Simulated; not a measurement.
# ZrN: the cost of one run

Computed with an electronic-structure code (DFT PBE, scalar-relativistic, plane waves, PAW, unless a step's input says otherwise).

41 further runs of the same task are left out: 41 set aside as unsound or not needed. Runs told in other sessions of the task aren't counted.

**1. The system as given**

The structure is hexagonal, space group P6_3/mmc (No. 194). Conventional cell: a = 3.193 Å, b = 3.193 Å, c = 5.494 Å, α = 90.00°, β = 90.00°, γ = 120.00°. Around Zr (site symmetry -6m2) lie 6 N at 2.30 Å. N (site symmetry -3m) has 6 Zr at 2.30 Å in its first shell of neighbours.

Structure file:

```xyz
4
Lattice="3.1929 0.0000 0.0000 -1.5964 2.7651 0.0000 0.0000 0.0000 5.4944" Properties=species:S:1:pos:R:3 pbc="T T T"
Zr    0.0000    1.8434    1.3736
Zr    1.5964    0.9217    4.1208
N     0.0000    0.0000    0.0000
N     0.0000    0.0000    2.7472
```

It goes back to an entry of the Materials Project, which need not be the stable form.

It is the result of an earlier relaxation at this level (volume 12.13 Å³/atom; gap on the mesh: none (metal)).

**2. The scan**

The energy is mapped over the lattice constants a and c of the conventional cell.

First coordinate, lattice constant a (and b): 9 values from 3.033 to 3.353 Å. Second coordinate, lattice constant c: 9 values from 4.835 to 6.154 Å.

Nothing else is relaxed (symmetry fixes all fractional coordinates). Energies count from the relaxed crystal. Points are written as (first, second).

**3. Grid point (3.033 Å, 5.659 Å)**

input.yaml

```yaml
crystal:
  lattice:
    - [3.0332, 0.0, 0.0]
    - [-1.5166, 2.6268282547, 0.0]
    - [0.0, 0.0, 5.6593]
  atoms:
    - { symbol: Zr, position: [0.3333333333, 0.6666666667, 0.25] }
    - { symbol: Zr, position: [0.6666666667, 0.3333333333, 0.75] }
    - { symbol: "N", position: [0.0, 0.0, 0.0] }
    - { symbol: "N", position: [0.0, 0.0, 0.5] }
basis:
  ecutwfc: 520.0
kpoints:
  mp_grid: { grid: [15, 15, 8] }
hamiltonian:
  xc: pbe
  pseudopotentials: { kind: paw, paw: { folder: soft_1 } }
scf:
  occupations: { method: gaussian, width: 0.15 }
output:
  forces: true
  stress: true
  eigenvalues: true
  write_density: true
  write_potential: true
  elf: true
  volumetric_format: npy
```

On the command line:

```
$ dft run input.yaml --threads 2 --pin off --max-ram 4096MiB --backend cpu --events-out ev --progress --plain --runs-dir out
```

Q: Estimate wall time and peak memory on 2 threads of Arm Neoverse V1, shared host.

About 5.7 s, with a peak of 0.41 GiB.
